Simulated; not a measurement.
# RaH3 (BiF3 type): response to moved atoms and strain

How does RaH3 (BiF3 type) push back when it is distorted? Each run changes the relaxed cell in one way. The start comes from a prototype table, not from a measured structure.

Program: an electronic-structure code. Level of theory: DFT PBEsol, scalar-relativistic, plane waves, PAW. These are calculated values, not measurements.

### Step 1. Starting point

Symmetry: Fm-3m, No. 225, cubic system. The conventional cell has a = 6.172 Å, b = 6.172 Å, c = 6.172 Å, α = 90.00°, β = 90.00°, γ = 90.00°. Around Ra (site symmetry m-3m) lie 8 H at 2.67 Å. H (site symmetry m-3m) has 8 H at 2.67 Å as nearest neighbours. H (site symmetry -43m) is surrounded by 4 Ra at 2.67 Å and 4 H at 2.67 Å.

Coordinates:

```cif
data_structure
_symmetry_space_group_name_H-M 'Fm-3m'
_symmetry_Int_Tables_number 225
_cell_length_a 6.1719
_cell_length_b 6.1719
_cell_length_c 6.1719
_cell_angle_alpha 90.000
_cell_angle_beta 90.000
_cell_angle_gamma 90.000
_cell_volume 235.10
loop_
_atom_site_label
_atom_site_type_symbol
_atom_site_symmetry_multiplicity
_atom_site_Wyckoff_symbol
_atom_site_fract_x
_atom_site_fract_y
_atom_site_fract_z
_atom_site_occupancy
Ra1 Ra 4 a 0.00000 0.00000 0.00000 1
H1 H 4 b 0.50000 0.00000 0.00000 1
H2 H 8 c 0.25000 0.75000 0.75000 1
```

An earlier run at PBEsol left this cell at 14.694 Å³/atom and -0.03 GPa (10×10×10 mesh).

The changes: atom 1 (Ra) moved 0.08 Å along y; strain e4 = -0.02, atoms carried along.

### Step 2. Atom 1 (Ra) moved 0.08 Å along y

Input file input.yaml:

```yaml
crystal:
  lattice:
    - [0.0, 3.0859287433, 3.0859287433]
    - [3.0859287433, 0.0, 3.0859287433]
    - [3.0859287433, 3.0859287433, 0.0]
  atoms:
    - { symbol: Ra, position: [0.0129620621, -0.0129620621, 0.0129620621] }
    - { symbol: H, position: [0.5, 0.5, 0.5] }
    - { symbol: H, position: [0.25, 0.25, 0.25] }
    - { symbol: H, position: [0.75, 0.75, 0.75] }
basis:
  ecutwfc: 600
  ecutrho_ratio: 5
kpoints:
  mp_grid: { grid: [10, 10, 10] }
hamiltonian:
  xc: pbesol
scf:
  occupations: { method: gaussian, width: 0.05 }
output:
  forces: true
  stress: true
  eigenvalues: true
  write_density: true
  write_potential: true
  elf: true
  volumetric_format: npy
```

The run is started by

```bash
$ dft run input.yaml --threads 4 --pin off --max-ram 4096MiB --backend cpu --events-out ev --progress --plain --runs-dir out
```

The program printed, cut to the lines that bear on the results:

```text
Warning: RAYON_NUM_THREADS=4 ignored (pool sized by the plan → 4); use --threads N
[...]
Pseudopotentials: kind: paw
Pseudopotential: Ra, paw, valence charge 20, recommended cutoff 540 eV (normal), Ra.paw
Pseudopotential: H, paw, valence charge 1, recommended cutoff 420 eV (normal), H.paw
Functional definition: PBEsol
[...]
Crystal: 4 atoms, lattice volume = 58.774 Å³
Basis set: ecut = 600 eV, 1917 PW (Γ), exchange–correlation on 80×80×80 points (8 copies of the dense FFT grid, shifted against one another)
Bands: 16, of which v1, the nominal top of the filled ones, is band 12 counted from 1 (11 counted from 0)
Symmetry: 8 space group operations
Space group: I4mm (ITA 107), of the structure as read, at distance tolerance 3.9e-5 Å
k-points: 102 of 1000 (time reversal used)
[...]
SCF iter   1: F=—  HF=-15232.331058 eV  |F-HF|=—  |Δ(HF+E_count)|=         —  Δρ=4.49e-2  dr2=1.16e0  ethr=3.10e-3  ⟨swp⟩=6.6  Hψ=10138  notcnv=0
[...]
SCF iter   7: F=-15231.957729 eV  HF=-15231.957729 eV  |F-HF|=1.59e-8  |Δ(HF+E_count)|=   1.70e-7  Δρ=1.25e-5  dr2=3.13e-8  ethr=4.35e-10  ⟨swp⟩=10.6  Hψ=13956  notcnv=0
[...]
SCF converged after 7 iterations
Free energy (F): -15231.957729 eV
[...]
E sigma→0 (E₀):  -15231.956612 eV
Entropy (-TS):   -0.002234 eV (-0.559 meV/atom)
Fermi energy:    6.731826 eV
[...]
--- Forces (eV/Å), atoms counted from 1 ---
  atom   1  Ra    -0.00000000    -0.35705464     0.00000000
  atom   2  H     -0.00000000     0.08594539     0.00000000
  atom   3  H      0.00000000     0.13558791     0.00000000
  atom   4  H      0.00000000     0.13558791     0.00000000
[...]
--- Stress (GPa, compression-positive) ---
        0.044609       0.000000       0.000000
        0.000000       0.032897       0.000000
        0.000000       0.000000       0.044609
  P = ⅓ Tr σ = 0.0407 GPa (0.407 kbar)
--- Band table (eV; the first three rows and the last of 102) ---
  k-point 0: bands = ["-54.4803", "-54.4802", "-54.4746", "-54.4746", "-54.4744", "-20.6459", "-2.0334", "-2.0314", "-2.0314", "2.3374", "6.6778", "8.6686", "11.2708", "11.2708", "11.2868", "13.9535"]
[...]
```

It took 12 s on 4 threads of Arm Neoverse N1, shared host; peak memory 0.61 GiB.

This gives: volume 14.694 Å³/atom, pressure 0.04 GPa, metallic.

Forces on the atoms, as numbers:

```
atom  x (eV/Å)  y (eV/Å)  z (eV/Å)
 Ra1     0.000    -0.357     0.000
  H2     0.000     0.086     0.000
  H3     0.000     0.136     0.000
  H4     0.000     0.136     0.000
```

The maps below are laid out on this run's own conventional cell (a, b, c = 4.364, 4.364, 6.172 Å).

Density in a lattice plane of the grid's cell (edges 4.36 and 6.17 Å, at 0.000 of the third edge), which holds Ra and H.

Ten even steps from ' ' (0.00 e/Å³) to '@' (32.88 e/Å³):
```
::::..                      ..::
                                
                                
                                
                                
                                
                                
                                
                                
                                
                                
                                
                                
                                
                                
                                
                                
::..                          ..
==::..                      ..--
@@--::                      ..::
```
Columns run along the first of these edges and rows up along the second, over one cell in 16 and 20 even steps from the bottom left corner. Atoms in the plane (fractional): Ra at (0.00, 0.01), H at (0.00, 0.50), H at (0.50, 0.25), H at (0.50, 0.75).

ELF in the same plane.

Ten even steps from ' ' (0.00) to '@' (1.00):
```
  ::++****--    ..    --****++::
++******==....==**==....==******
####**==::::++@@@@@@++::::==**##
++==--....==@@@@@@@@@@==....--==
        ::##@@@@@@@@@@##::      
..      ::##@@@@@@@@@@##::      
**++--....==%%@@@@@@%%==....--++
@@@@%%==....--++++++--....==%%@@
@@@@@@##::    ......    ::##@@@@
@@@@@@%%--              --%%@@@@
@@@@@@##--..  ......  ..::##@@@@
@@@@%%==....--++**++--....==%%@@
++==--....==%%@@@@@@%%==....::==
        ::##@@@@@@@@@@##::      
::::..  ::**@@@@@@@@@@**::  ..::
****++--..==%%@@@@@@%%==..--++**
****##**--::++%%@@%%++::--**##**
::==****++::..==++==..::++****==
    ==****--..  ..  ..--****==  
    --****==..      ..==****--  
```
Columns run along the first of these edges and rows up along the second, over one cell in 16 and 20 even steps from the bottom left corner. Atoms in the plane (fractional): Ra at (0.00, 0.01), H at (0.00, 0.50), H at (0.50, 0.25), H at (0.50, 0.75).

Both are smooth fields of the valence electrons: close to the nuclei they are not physical.

The highest ELF values outside the cores: 1.00 at H.

### Step 3. Strain e4 = -0.02, atoms carried along

Input file input.yaml:

```yaml
crystal:
  lattice:
    - [0.0, 3.0550694559, 3.0550694559]
    - [3.0859287433, -0.0308592874, 3.0859287433]
    - [3.0859287433, 3.0859287433, -0.0308592874]
  atoms:
    - { symbol: Ra, position: [0.0, 0.0, 0.0] }
    - { symbol: H, position: [0.5, 0.5, 0.5] }
    - { symbol: H, position: [0.25, 0.25, 0.25] }
    - { symbol: H, position: [0.75, 0.75, 0.75] }
basis:
  ecutwfc: 600
  ecutrho_ratio: 5
kpoints:
  mp_grid: { grid: [10, 10, 10] }
hamiltonian:
  xc: pbesol
scf:
  occupations: { method: gaussian, width: 0.05 }
output:
  forces: true
  stress: true
  eigenvalues: true
```

The run is started by

```bash
$ dft run input.yaml --threads 4 --pin off --max-ram 4096MiB --backend cpu --events-out ev --progress --plain --runs-dir out
```

The program printed, cut to the lines that bear on the results:

```text
Warning: RAYON_NUM_THREADS=4 ignored (pool sized by the plan → 4); use --threads N
[...]
[... 4 set-up lines as earlier in the session ...]
[...]
Crystal: 4 atoms, lattice volume = 58.768 Å³
Basis set: ecut = 600 eV, 1953 PW (Γ), exchange–correlation on 80×80×80 points (8 copies of the dense FFT grid, shifted against one another)
Bands: 16, of which v1, the nominal top of the filled ones, is band 12 counted from 1 (11 counted from 0)
[... 1 set-up line as earlier in the session ...]
Space group: Immm (ITA 71), of the structure as read, at distance tolerance 3.9e-5 Å
k-points: 171 of 1000
[...]
SCF iter   1: F=—  HF=-15232.343379 eV  |F-HF|=—  |Δ(HF+E_count)|=         —  Δρ=4.49e-2  dr2=1.17e0  ethr=3.10e-3  ⟨swp⟩=6.7  Hψ=16987  notcnv=0
[...]
SCF iter   7: F=-15231.969879 eV  HF=-15231.969879 eV  |F-HF|=7.51e-10  |Δ(HF+E_count)|=   6.24e-7  Δρ=5.50e-6  dr2=1.56e-8  ethr=4.35e-10  ⟨swp⟩=8.7  Hψ=16935  notcnv=0
[...]
SCF converged after 7 iterations
Free energy (F): -15231.969879 eV
[...]
E sigma→0 (E₀):  -15231.968670 eV
Entropy (-TS):   -0.002417 eV (-0.604 meV/atom)
Fermi energy:    6.737149 eV
[...]
--- Forces (eV/Å), atoms counted from 1 ---
  atom   1  Ra     0.00000000     0.00000000     0.00000000
  atom   2  H     -0.00000000     0.00000000     0.00000000
  atom   3  H      0.04919801     0.00000000     0.00000000
  atom   4  H     -0.04919801    -0.00000000    -0.00000000
[...]
--- Stress (GPa, compression-positive) ---
       -0.006544      -0.000000      -0.000000
       -0.000000      -0.018213       0.582268
       -0.000000       0.582268      -0.018213
  P = ⅓ Tr σ = -0.0143 GPa (-0.143 kbar)
--- Band table (eV; the first three rows and the last of 171) ---
  k-point 0: bands = ["-54.4797", "-54.4795", "-54.4743", "-54.4740", "-54.4734", "-20.6450", "-2.0432", "-2.0307", "-2.0152", "2.3348", "6.6968", "8.6782", "11.1712", "11.2730", "11.3728", "13.9760"]
[...]
```

Run time: 8.5 s. Hardware: 4 threads of Arm Neoverse N1, shared host; peak memory 0.63 GiB.

Read off: volume 14.692 Å³/atom, pressure -0.01 GPa, a metal on this mesh.

Forces on the atoms, as numbers:

```csv
atom,x (eV/Å),y (eV/Å),z (eV/Å)
H3,0.049,0.000,0.000
H4,-0.049,0.000,0.000
```

### Step 4. The distortions side by side

| change | change of free energy (meV/atom) | largest force (eV/Å) | largest change of stress (GPa) |
| --- | --- | --- | --- |
| atom 1 (Ra) moved 0.08 Å along y | 3.57 | 0.357 | 0.08 |
| strain e4 = -0.02, atoms carried along | 0.53 | 0.049 | 0.58 |

Moving atom 1 by 0.08 Å meets a restoring force of 0.357 eV/Å along the move, a force constant of about 4.5 eV/Å². The strain e4 = -0.02 changes that stress component by +0.58 GPa (compression positive), a ratio of 29 GPa; that is a secant over a finite strain with the atoms carried along, not the elastic constant. No change lowers the energy by more than 0.5 meV/atom; other distortions weren't tried. Spin–orbit coupling is left out, though the cell holds Ra; in elements this heavy it can shift levels and gaps by tenths of an eV.
